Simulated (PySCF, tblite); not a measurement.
# C28H42: electronic excitations, NMR shifts, part 2 of 2

tblite 0.8.0 and PySCF 2.14.0. Atoms count from 0. Earlier steps stand in the parts before.

### Step 4. NMR shifts: GIAO B97-D/pcSseg-1

Job settings and geometry (Å):

```
{"job": {"kind": "nmr", "basis": "pcSseg-1", "pop": false, "xc": "B97-D"}, "charge": 0, "multiplicity": 1}
C     -3.605752    -1.029229    -1.126319
C     -2.450019    -0.485172     1.103202
C     -2.398654    -0.340449    -0.467117
C     -4.974867    -0.747927     0.927256
C     -4.889638    -0.433513    -0.578899
C     -3.672367    -1.345640     1.472721
C     -2.385786     1.087800    -1.050335
C     -4.939828     1.053782    -0.969672
C     -3.661671     1.867717    -0.719799
C      3.853018    -1.206734    -1.023910
C      1.351582    -1.121459    -1.017458
C     -1.152332    -1.042283    -1.025553
C      5.156802    -0.558363     1.034989
C      5.126960    -0.543907    -0.506121
C      2.629026    -0.441851     1.054904
C      2.627236    -0.455083    -0.495392
C      3.870864    -1.124528     1.633683
C      0.095002    -0.429925     1.054937
C      0.116369    -0.385619    -0.492901
C      1.359807    -1.075914     1.626735
C     -1.147850    -1.166004     1.570718
C      5.196215     0.878029    -1.073265
C      2.672545     0.969794    -1.086838
C      0.151037     1.040268    -1.085894
C      3.961965     1.699864    -0.709490
C      1.432463     1.779229    -0.702623
C     -1.097929     1.860082    -0.744336
H     -3.557069    -0.868982    -2.205830
H     -3.581465    -2.107360    -0.966640
H     -5.777187    -1.467712     1.103512
H     -5.239887     0.152503     1.481320
H     -5.744924    -0.907584    -1.074581
H     -3.744390    -1.418957     2.560077
H     -3.547675    -2.362156     1.097164
H     -2.387606     0.947814    -2.140339
H     -5.153184     1.084468    -2.041677
H     -5.777510     1.538106    -0.462458
H     -3.696895     2.756820    -1.356227
H     -3.636004     2.228826     0.302525
H      3.849966    -1.180204    -2.116535
H      3.817026    -2.255379    -0.725952
H      1.352754    -1.096262    -2.110520
H      1.321763    -2.171727    -0.724218
H     -1.166194    -0.966642    -2.116067
H     -1.171573    -2.106746    -0.789894
H      6.002365    -1.152500     1.387442
H      5.305411     0.456875     1.407425
H      5.992629    -1.097587    -0.887369
H      2.648872     0.596267     1.397005
H      3.886537    -0.978487     2.716572
H      3.820185    -2.200702     1.456664
H      0.063374     0.591865     1.437968
H      1.361214    -0.951361     2.712945
H      1.357102    -2.149859     1.431238
H     -1.120836    -1.180917     2.662970
H     -1.118765    -2.208125     1.250266
H      5.274477     0.813758    -2.161679
H      6.095473     1.380858    -0.709043
H      2.664951     0.857190    -2.178763
H      0.164975     0.911926    -2.176392
H      3.998020     2.658524    -1.233403
H      3.966547     1.919391     0.359098
H      1.460095     2.743482    -1.217226
H      1.433859     1.990146     0.367802
H     -1.091105     2.774104    -1.345445
H     -1.055612     2.178816     0.293972
C     -2.591349     0.767825     1.988539
H     -3.572603     1.218042     1.914123
H     -1.846824     1.528531     1.799833
H     -2.468730     0.454008     3.025575
```

Level: GIAO B97-D/pcSseg-1 NMR shielding, non-relativistic, gas phase.

What it wrote:

```text
start: PBE on a coarse grid of 51226 points
cycle   1  E = -1090.0080024884  dE =  3.288e+00  |g| = 1.195e+00  |ddm| = 8.321e+00
cycle   2  E = -1089.2453372317  dE =  7.627e-01  |g| = 2.083e+00  |ddm| = 4.120e+00
cycle   3  E = -1090.3941704758  dE = -1.149e+00  |g| = 3.158e-01  |ddm| = 3.245e+00
cycle   4  E = -1090.4145789025  dE = -2.041e-02  |g| = 9.713e-02  |ddm| = 5.861e-01
cycle   5  E = -1090.4166156064  dE = -2.037e-03  |g| = 2.217e-02  |ddm| = 1.159e-01
cycle   6  E = -1090.4166931177  dE = -7.751e-05  |g| = 1.193e-02  |ddm| = 4.249e-02
cycle   7  E = -1090.4167262583  dE = -3.314e-05  |g| = 2.129e-03  |ddm| = 1.898e-02
final grid: 450912 points
cycle   8  E = -1091.1883920027  dE = -6.871e-03  |g| = 4.650e-02  |ddm| = 5.207e-01
cycle   9  E = -1091.1874147450  dE =  9.773e-04  |g| = 7.785e-02  |ddm| = 1.821e-01
cycle  10  E = -1091.1889359019  dE = -1.521e-03  |g| = 9.887e-03  |ddm| = 1.205e-01
cycle  11  E = -1091.1889541277  dE = -1.823e-05  |g| = 4.923e-03  |ddm| = 1.633e-02
cycle  12  E = -1091.1889601232  dE = -5.995e-06  |g| = 6.747e-04  |ddm| = 6.100e-03
cycle  13  E = -1091.1889599631  dE =  1.600e-07  |g| = 2.888e-04  |ddm| = 1.257e-03
cycle  14  E = -1091.1889593800  dE =  5.831e-07  |g| = 4.506e-05  |ddm| = 4.395e-04
converged SCF energy = -1091.1889593800

GIAO shielding tensors (ppm)
atom      isotropic    diamagn.    paramagn.     s11        s22        s33       span
  0 C      136.174     245.193    -109.019    115.616    137.820    155.086     39.471
  1 C      140.994     243.583    -102.590    128.259    141.852    152.869     24.610
  2 C      143.704     248.834    -105.130    134.677    140.467    155.967     21.290
  3 C      150.815     249.634     -98.818    135.679    147.572    169.195     33.516
  4 C      149.263     253.072    -103.809    145.349    147.033    155.408     10.059
  5 C      141.686     245.959    -104.273    128.559    135.883    160.616     32.057
  6 C      126.774     248.445    -121.672    105.417    133.456    141.448     36.031
  7 C      143.383     246.325    -102.941    131.921    140.709    157.521     25.600
  8 C      150.021     246.755     -96.735    138.766    146.443    164.853     26.087
  9 C      140.879     243.961    -103.082    126.126    141.606    154.904     28.778
 10 C      131.531     249.319    -117.788    113.671    125.533    155.390     41.720
 11 C      127.219     250.257    -123.039    106.362    122.780    152.514     46.152
 12 C      150.471     248.167     -97.696    137.151    153.289    160.972     23.822
 13 C      149.064     252.874    -103.810    145.864    147.397    153.931      8.067
 14 C      142.061     247.736    -105.675    131.261    141.124    153.797     22.535
 15 C      144.205     251.510    -107.305    139.834    142.670    150.112     10.278
 16 C      149.491     245.587     -96.096    139.966    145.368    163.140     23.174
 17 C      144.874     248.396    -103.522    130.063    147.962    156.596     26.533
 18 C      143.253     251.730    -108.477    138.001    142.294    149.464     11.463
 19 C      140.902     251.453    -110.550    123.475    135.483    163.749     40.273
 20 C      130.101     251.287    -121.187    110.399    122.561    157.342     46.943
 21 C      142.443     248.088    -105.645    130.054    143.693    153.583     23.529
 22 C      129.158     249.491    -120.333    117.975    126.477    143.021     25.045
 23 C      127.857     250.616    -122.759    116.266    127.477    139.827     23.561
 24 C      152.922     247.094     -94.172    136.626    148.529    173.609     36.984
 25 C      144.270     251.990    -107.720    122.895    136.170    173.746     50.851
 26 C      141.388     251.543    -110.154    124.285    134.168    165.712     41.427
 27 H       31.112      34.450      -3.338     27.189     30.261     35.888      8.699
 28 H       30.067      33.850      -3.783     27.358     28.291     34.552      7.194
 29 H       29.842      25.715       4.127     23.793     27.763     37.970     14.177
 30 H       30.146      31.296      -1.149     26.983     28.442     35.014      8.031
 31 H       29.776      28.219       1.556     24.392     27.252     37.682     13.290
 32 H       30.969      31.063      -0.094     26.268     29.896     36.743     10.475
 33 H       30.226      33.678      -3.453     26.706     28.392     35.580      8.874
 34 H       30.574      38.146      -7.572     26.802     31.152     33.769      6.967
 35 H       30.038      28.158       1.881     24.850     28.166     37.098     12.248
 36 H       30.208      25.941       4.268     25.514     27.856     37.255     11.741
 37 H       30.438      29.875       0.564     24.748     29.438     37.130     12.382
 38 H       30.112      34.467      -4.355     27.247     30.745     32.344      5.097
 39 H       31.120      33.480      -2.360     26.978     30.307     36.075      9.097
 40 H       30.209      32.979      -2.770     27.153     28.419     35.055      7.902
 41 H       31.481      38.558      -7.078     26.843     32.707     34.892      8.049
 42 H       30.424      38.385      -7.961     27.374     30.536     33.361      5.986
 43 H       31.515      39.094      -7.579     26.961     32.886     34.698      7.736
 44 H       30.216      38.925      -8.710     27.570     30.328     32.749      5.180
 45 H       29.811      24.721       5.090     23.919     27.588     37.925     14.007
 46 H       30.578      29.774       0.804     27.144     29.196     35.394      8.250
 47 H       29.787      27.379       2.408     25.001     26.583     37.778     12.777
 48 H       30.626      37.300      -6.674     29.418     30.725     31.734      2.316
 49 H       30.404      29.395       1.009     24.862     29.672     36.678     11.816
 50 H       30.564      32.193      -1.629     26.559     29.374     35.760      9.201
 51 H       30.365      38.677      -8.312     27.665     30.087     33.344      5.679
 52 H       30.510      35.127      -4.617     24.483     31.572     35.476     10.992
 53 H       30.754      37.613      -6.859     26.661     31.324     34.276      7.616
 54 H       31.082      36.912      -5.830     25.905     32.159     35.181      9.276
 55 H       30.291      38.133      -7.842     27.021     30.575     33.276      6.255
 56 H       30.356      28.779       1.577     26.233     27.870     36.966     10.733
 57 H       30.336      25.193       5.144     25.352     27.632     38.024     12.671
 58 H       30.912      38.131      -7.219     26.863     31.606     34.267      7.404
 59 H       30.738      39.786      -9.049     26.417     32.137     33.659      7.241
 60 H       30.611      29.623       0.988     24.556     29.896     37.383     12.827
 61 H       30.394      33.216      -2.821     28.168     29.495     33.521      5.353
 62 H       30.784      34.902      -4.118     24.502     31.654     36.195     11.694
 63 H       30.718      37.310      -6.593     28.154     31.819     32.180      4.026
 64 H       30.575      34.642      -4.067     24.639     31.079     36.007     11.368
 65 H       30.421      36.864      -6.443     28.261     30.853     32.150      3.888
 66 C      155.016     249.565     -94.549    130.767    160.047    174.233     43.467
 67 H       29.866      35.860      -5.994     25.944     29.370     34.283      8.339
 68 H       29.764      35.625      -5.861     25.475     31.212     32.605      7.131
 69 H       31.556      34.143      -2.587     27.249     29.340     38.080     10.831
```

It took 30 s on 4 threads of Intel Xeon 6975P-C, shared host; peak memory 2.3 GiB.

Shifts follow as δ = σ(reference) − σ, with reference shieldings (ppm) from runs at the same level and on the same kind of geometry: ¹H TMS 31.85, ¹³C TMS 181.8. The references are single molecules in the gas phase.

```
atoms                         environment  σ (ppm)  δ (ppm)
   C6             carbon bonded to 3 C, H    126.8     55.0
  C11           carbon bonded to 2 C, 2 H    127.2     54.5
  C23             carbon bonded to 3 C, H    127.9     53.9
  C22             carbon bonded to 3 C, H    129.2     52.6
  C20           carbon bonded to 2 C, 2 H    130.1     51.7
  C10           carbon bonded to 2 C, 2 H    131.5     50.2
   C0           carbon bonded to 2 C, 2 H    136.2     45.6
   C9           carbon bonded to 2 C, 2 H    140.9     40.9
  C19           carbon bonded to 2 C, 2 H    140.9     40.9
   C1                carbon bonded to 4 C    141.0     40.8
  C26           carbon bonded to 2 C, 2 H    141.4     40.4
   C5           carbon bonded to 2 C, 2 H    141.7     40.1
  C14             carbon bonded to 3 C, H    142.1     39.7
  C21           carbon bonded to 2 C, 2 H    142.4     39.3
  C18                carbon bonded to 4 C    143.3     38.5
   C7           carbon bonded to 2 C, 2 H    143.4     38.4
   C2                carbon bonded to 4 C    143.7     38.1
  C15                carbon bonded to 4 C    144.2     37.6
  C25           carbon bonded to 2 C, 2 H    144.3     37.5
  C17             carbon bonded to 3 C, H    144.9     36.9
  C13             carbon bonded to 3 C, H    149.1     32.7
   C4             carbon bonded to 3 C, H    149.3     32.5
  C16           carbon bonded to 2 C, 2 H    149.5     32.3
   C8           carbon bonded to 2 C, 2 H    150.0     31.7
  C12           carbon bonded to 2 C, 2 H    150.5     31.3
   C3           carbon bonded to 2 C, 2 H    150.8     31.0
  C24           carbon bonded to 2 C, 2 H    152.9     28.8
  C66             carbon bonded to C, 3 H    155.0     26.8
  H68    hydrogen on a carbon bonded to C    29.76     2.09
  H31  hydrogen on a carbon bonded to 3 C    29.78     2.07
  H47  hydrogen on a carbon bonded to 3 C    29.79     2.06
  H45  hydrogen on a carbon bonded to 2 C    29.81     2.04
  H29  hydrogen on a carbon bonded to 2 C    29.84     2.01
  H67    hydrogen on a carbon bonded to C    29.87     1.98
  H35  hydrogen on a carbon bonded to 2 C    30.04     1.81
  H28  hydrogen on a carbon bonded to 2 C    30.07     1.78
  H38  hydrogen on a carbon bonded to 2 C    30.11     1.74
  H30  hydrogen on a carbon bonded to 2 C    30.15     1.70
  H36  hydrogen on a carbon bonded to 2 C    30.21     1.64
  H40  hydrogen on a carbon bonded to 2 C    30.21     1.64
```

Ring of atoms C0, C1, C2, C3, C4, C5: NICS(0) -3.4, NICS(1) -3.5, NICS(1)zz 1.6 ppm (means of both faces).

Ring of atoms C0, C2, C4, C6, C7, C8: NICS(0) -2.6, NICS(1) -2.7, NICS(1)zz 1.3 ppm (means of both faces).

Ring of atoms C1, C2, C11, C17, C18, C20: NICS(0) -3.6, NICS(1) -3.8, NICS(1)zz 2.2 ppm (means of both faces).

### Step 5. Summary of results

The summary covers parts 1 to 2.

| quantity | value |
| --- | --- |
| lowest singlet (CAM-B3LYP/def2-SVP) | 8.03 eV (154 nm), f = 0.005 |
| brightest single state of those computed | state 5, 8.44 eV, f = 0.016 |
| lowest triplet | 7.91 eV |
| vertical ionisation energy (ΔSCF) | 8.49 eV |
| surface potential, least and greatest | -0.08 V and 0.48 V |
| ¹³C shifts against TMS (B97-D/pcSseg-1) | 55.0, 54.5, 53.9, 52.6, 51.7, 50.2, 45.6, 40.9, 40.9, 40.8, 40.4, 40.1, 39.7, 39.3 ppm and more |
| ¹H shifts against TMS (B97-D/pcSseg-1) | 2.09, 2.07, 2.06, 2.04, 2.01, 1.98, 1.81, 1.78, 1.74, 1.70, 1.64, 1.64, 1.63, 1.62 ppm and more |

What this shows: The lowest singlet, at 8.03 eV, is HOMO→LUMO 0.72 and is weak; of the 8 states computed, the strongest absorption comes from state 5 at 8.44 eV. The lowest triplet lies 0.13 eV below the lowest singlet. The basis of CAM-B3LYP/def2-SVP has no diffuse functions, so Rydberg states are missing and the high states are unreliable. At CAM-B3LYP/def2-SVP, the highest states lie near or above the ionisation energy, where they hang on the basis. ΔSCF puts the ionisation energy at 8.49 eV, 0.35 eV above −ε(HOMO). At B97-D/pcSseg-1: The widest tensor belongs to C25: span 51 ppm, with a paramagnetic part of -108 ppm.
